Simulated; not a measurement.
# Nudged elastic band run: Si$_{14}$SnO$_{32}$

input.yaml

```yaml
crystal:
  lattice:
    - [0.097968, 6.15245, 6.154841]
    - [0.097968, -6.15245, 6.154841]
    - [7.0666, 0.0, 0.0]
  atoms:
    - { symbol: Si, position: [0.15800903, 0.91307038, 0.64524109] }
    - { symbol: Si, position: [0.33655489, 0.06623521, 0.10047867] }
    - { symbol: Si, position: [0.30999822, 0.61360504, 0.84939724] }
    - { symbol: Si, position: [0.14800892, 0.42311973, 0.41364587] }
    - { symbol: Si, position: [0.36254818, 0.17359518, 0.52117251] }
    - { symbol: Si, position: [0.56653724, 0.39223442, 0.73425548] }
    - { symbol: Si, position: [0.12867123, 0.32809094, 1.00586154] }
    - { symbol: Si, position: [0.92110299, 0.13233681, 0.78353701] }
    - { symbol: O, position: [0.77497776, 0.23751126, 0.2230764] }
    - { symbol: O, position: [0.48354242, -0.00712529, -0.00094476] }
    - { symbol: O, position: [0.01275858, 0.75396045, 0.14417446] }
    - { symbol: O, position: [0.48617919, 0.75231944, 0.37543683] }
    - { symbol: O, position: [0.59806999, 0.34799019, 0.95229199] }
    - { symbol: O, position: [0.38531268, 0.14296426, 0.29684447] }
    - { symbol: O, position: [0.90761974, 0.20242236, 0.57512704] }
    - { symbol: O, position: [0.09063514, 0.32512107, 0.23222972] }
    - { symbol: O, position: [0.31503049, 0.01153068, 0.61472239] }
    - { symbol: O, position: [0.21601777, 0.91361427, 0.13544967] }
    - { symbol: O, position: [0.17879999, 0.49272586, 0.92348769] }
    - { symbol: O, position: [0.27242749, 0.54567296, 0.33902949] }
    - { symbol: O, position: [0.2624116, 0.20070587, 0.97186001] }
    - { symbol: O, position: [0.05228421, 1.00239784, 0.79832823] }
    - { symbol: O, position: [0.22529412, 0.29780679, 0.55343252] }
    - { symbol: O, position: [0.43312121, 0.52315485, 0.7157143] }
    - { symbol: Si, position: [0.69440557, 0.38813366, 0.14133989] }
    - { symbol: Si, position: [0.85676705, 0.58110671, 0.60606946] }
    - { symbol: Sn, position: [0.88682019, 0.0718032, 0.35976267] }
    - { symbol: Si, position: [0.6361714, 0.92750952, 0.89864294] }
    - { symbol: Si, position: [0.86298334, 0.68892079, 0.01595387] }
    - { symbol: Si, position: [0.63456256, 0.81588894, 0.48426956] }
    - { symbol: Si, position: [0.43384108, 0.60595702, 0.25392694] }
    - { symbol: O, position: [0.2235869, 0.75039875, 0.7338239] }
    - { symbol: O, position: [0.00972597, 0.51099158, 0.51480349] }
    - { symbol: O, position: [0.51431936, 0.24140411, 0.618917] }
    - { symbol: O, position: [0.97135584, 0.27399478, 0.91283276] }
    - { symbol: O, position: [0.04708347, 0.91815002, 0.46194968] }
    - { symbol: O, position: [0.90388946, 0.67502808, 0.7943437] }
    - { symbol: O, position: [0.40664814, 0.6609507, 0.03569049] }
    - { symbol: O, position: [0.59353033, 0.83708527, 0.70792771] }
    - { symbol: O, position: [0.82475222, 0.5226417, 0.10310814] }
    - { symbol: O, position: [0.7283756, 0.45423699, 0.65391327] }
    - { symbol: O, position: [0.68779223, 0.9762157, 0.39290725] }
    - { symbol: O, position: [0.75889867, 0.06278188, 0.85730959] }
    - { symbol: O, position: [0.77827878, 0.69944703, 0.45996704] }
    - { symbol: O, position: [0.56193579, 0.4702387, 0.27298395] }
    - { symbol: O, position: [0.72210806, 0.80786651, 0.04210704] }
    - { symbol: O, position: [1.05137763, -0.08715484, 0.11308728] }
basis:
  ecutwfc: 500.0
kpoints:
  mp_grid: { grid: [1, 1, 2] }
hamiltonian:
  xc: r2scan
  pseudopotentials: { kind: paw, paw: { folder: soft_1 } }
scf:
  occupations: { method: fermi_dirac, width: 0.02 }
  lower_state_search: "off"
neb:
  images: 7
  f_tol: 0.03
  initial_path: idpp
  max_iterations: 9
  final_atoms:
    - { symbol: Si, position: [0.18023715, 0.8845754, 0.67198379] }
    - { symbol: Si, position: [0.34777302, 0.07601648, 0.11042332] }
    - { symbol: Si, position: [0.34160575, 0.60001437, 0.85405401] }
    - { symbol: Si, position: [0.14413245, 0.42496769, 0.38480305] }
    - { symbol: Si, position: [0.36826652, 0.16920681, 0.50849705] }
    - { symbol: Si, position: [0.57694347, 0.37108717, 0.74317524] }
    - { symbol: Si, position: [0.14559681, 0.324419, 0.9663894] }
    - { symbol: Si, position: [0.94511294, 0.10047406, 0.75000194] }
    - { symbol: O, position: [0.75065443, 0.24532535, 0.26866335] }
    - { symbol: O, position: [0.48394693, -0.01032574, -0.00971301] }
    - { symbol: O, position: [-0.01827308, 0.76435601, 0.13368112] }
    - { symbol: O, position: [0.49672316, 0.76320466, 0.36647625] }
    - { symbol: O, position: [0.58929701, 0.33428598, 0.97005219] }
    - { symbol: O, position: [0.43560298, 0.14448724, 0.29525329] }
    - { symbol: O, position: [0.94859279, 0.10469232, 0.52225523] }
    - { symbol: O, position: [0.09083606, 0.35217554, 0.18462331] }
    - { symbol: O, position: [0.2967515, 0.01531458, 0.594481] }
    - { symbol: O, position: [0.19275663, 0.99679322, 0.19051179] }
    - { symbol: O, position: [0.19793226, 0.48648826, 0.87799287] }
    - { symbol: O, position: [0.25893879, 0.5685348, 0.35264721] }
    - { symbol: O, position: [0.29356461, 0.21336056, 0.96727075] }
    - { symbol: O, position: [0.05995705, 0.96404975, 0.82064777] }
    - { symbol: O, position: [0.23501203, 0.29827839, 0.50721496] }
    - { symbol: O, position: [0.46959949, 0.52207281, 0.71630331] }
    - { symbol: Si, position: [0.66177511, 0.40526884, 0.15489594] }
    - { symbol: Si, position: [0.85957799, 0.54891044, 0.61962426] }
    - { symbol: Sn, position: [0.98996008, -0.06213101, 0.31397807] }
    - { symbol: Si, position: [0.63677378, 0.94045612, 0.87435432] }
    - { symbol: Si, position: [0.85558736, 0.683223, 0.01097108] }
    - { symbol: Si, position: [0.65526242, 0.82006877, 0.4626314] }
    - { symbol: Si, position: [0.4272341, 0.61053595, 0.27692194] }
    - { symbol: O, position: [0.28678784, 0.76037609, 0.77343274] }
    - { symbol: O, position: [-0.00606313, 0.47947964, 0.49274797] }
    - { symbol: O, position: [0.50877229, 0.2251765, 0.63792604] }
    - { symbol: O, position: [1.00706332, 0.25829989, 0.84313828] }
    - { symbol: O, position: [0.0830253, 0.80719127, 0.50826516] }
    - { symbol: O, position: [0.9217677, 0.6266502, 0.80902838] }
    - { symbol: O, position: [0.4243903, 0.63118835, 0.05162456] }
    - { symbol: O, position: [0.600894, 0.90013112, 0.65730336] }
    - { symbol: O, position: [0.79485025, 0.52553446, 0.11730318] }
    - { symbol: O, position: [0.74732223, 0.40460813, 0.66672226] }
    - { symbol: O, position: [0.75558739, 0.93211245, 0.32823604] }
    - { symbol: O, position: [0.7756426, 0.07003139, 0.85449828] }
    - { symbol: O, position: [0.75986881, 0.67126058, 0.50349161] }
    - { symbol: O, position: [0.54101511, 0.46164862, 0.31184038] }
    - { symbol: O, position: [0.70532933, 0.78860241, -0.02554822] }
    - { symbol: O, position: [0.85250398, 0.192271, 0.15591655] }
  order_check: false
```

Command:

```bash
$ dft run input.yaml --threads 4 --pin off --max-ram 10240MiB --backend cpu --events-out ev --progress --plain --runs-dir out
```

Output, in part (warnings, iteration lines):

```
NEB end point (image 0): max|allowed force component| = 2.686e-2 eV/Å (the criterion of neb.relax_end_points is 1.000e-2)
NEB end point (image 8): max|allowed force component| = 2.223e-2 eV/Å (the criterion of neb.relax_end_points is 1.000e-2)
NEB iter   1: max|band force component| = 4.300e0 eV/Å  barrier→ = 4.7015 eV  barrier← = 5.3393 eV  Δτ_max = 0.1974 Å  (194 SCF iters)
NEB iter   2: max|band force component| = 3.113e0 eV/Å  barrier→ = 3.5329 eV  barrier← = 4.1707 eV  Δτ_max = 0.2000 Å  (115 SCF iters)
NEB iter   3: max|band force component| = 9.997e0 eV/Å  barrier→ = 2.5817 eV  barrier← = 3.2195 eV  Δτ_max = 0.1020 Å  (137 SCF iters)
NEB iter   4: max|band force component| = 1.615e0 eV/Å  barrier→ = 2.1535 eV  barrier← = 2.7914 eV  Δτ_max = 0.1953 Å  (129 SCF iters)
NEB iter   5: max|band force component| = 1.377e0 eV/Å  barrier→ = 2.4219 eV  barrier← = 3.0597 eV  Δτ_max = 0.1985 Å  (135 SCF iters)
NEB iter   6: max|band force component| = 1.322e0 eV/Å  barrier→ = 2.8371 eV  barrier← = 3.4750 eV  Δτ_max = 0.1965 Å  (126 SCF iters)
NEB iter   7: max|band force component| = 1.843e0 eV/Å  barrier→ = 2.5322 eV  barrier← = 3.1701 eV  Δτ_max = 0.1011 Å  (143 SCF iters)
NEB iter   8: max|band force component| = 1.135e0 eV/Å  barrier→ = 2.2020 eV  barrier← = 2.8399 eV  Δτ_max = 0.1010 Å  (118 SCF iters)
NEB iter   9: max|band force component| = 1.134e0 eV/Å  barrier→ = 1.9920 eV  barrier← = 2.6299 eV  Δτ_max = 0.0501 Å  (128 SCF iters)
Error: NEB band did not converge after 9 iterations: max|band force component| = 1.13e0 eV/Å (threshold 3.0e-2); raise `neb.max_iterations` in a new run, which can start from the last band evaluated (`neb.initial_path`, with `crystal.atoms` and `neb.final_atoms` set to its first and last images), …
```

It did not converge within its limit. The band didn't meet its force threshold, so its energies are provisional: the largest band force was still 1.13 eV/Å, and over the last iterations the top moved between 1.99 and 2.53 eV. Limits of this set-up: coarse k mesh, no spin, though dangling bonds at a vacancy may carry it, a small cell, in which the defect meets its images, a typed lattice constant that wasn't relaxed here.

Final band (atoms are numbered from 1 in the order of the input):

```json
{"image": "0", "path coordinate (Å)": "0.00", "energy (eV)": "0.00", "O9–Sn27 (Å)": "1.99", "O11–O47 (Å)": "1.44", "O18–O47 (Å)": "1.44"}
{"image": "1", "path coordinate (Å)": "0.95", "energy (eV)": "0.20", "O9–Sn27 (Å)": "2.01", "O11–O47 (Å)": "1.50", "O18–O47 (Å)": "1.42"}
{"image": "2", "path coordinate (Å)": "1.89", "energy (eV)": "0.85", "O9–Sn27 (Å)": "2.05", "O11–O47 (Å)": "2.26", "O18–O47 (Å)": "1.32"}
{"image": "3", "path coordinate (Å)": "2.84", "energy (eV)": "0.64", "O9–Sn27 (Å)": "2.31", "O11–O47 (Å)": "2.55", "O18–O47 (Å)": "1.33"}
{"image": "4", "path coordinate (Å)": "3.79", "energy (eV)": "0.69", "O9–Sn27 (Å)": "2.88", "O11–O47 (Å)": "2.66", "O18–O47 (Å)": "1.36"}
{"image": "5", "path coordinate (Å)": "4.73", "energy (eV)": "1.99", "O9–Sn27 (Å)": "3.00", "O11–O47 (Å)": "2.80", "O18–O47 (Å)": "1.46"}
{"image": "6", "path coordinate (Å)": "5.64", "energy (eV)": "0.87", "O9–Sn27 (Å)": "2.88", "O11–O47 (Å)": "3.17", "O18–O47 (Å)": "2.40"}
{"image": "7", "path coordinate (Å)": "6.56", "energy (eV)": "-0.38", "O9–Sn27 (Å)": "3.09", "O11–O47 (Å)": "3.50", "O18–O47 (Å)": "2.98"}
{"image": "8", "path coordinate (Å)": "7.47", "energy (eV)": "-0.64", "O9–Sn27 (Å)": "3.40", "O11–O47 (Å)": "3.89", "O18–O47 (Å)": "3.42"}
```

Run time: 48 min on 4 threads of Arm Neoverse V1, on a shared host, peak memory 6.1 GiB.
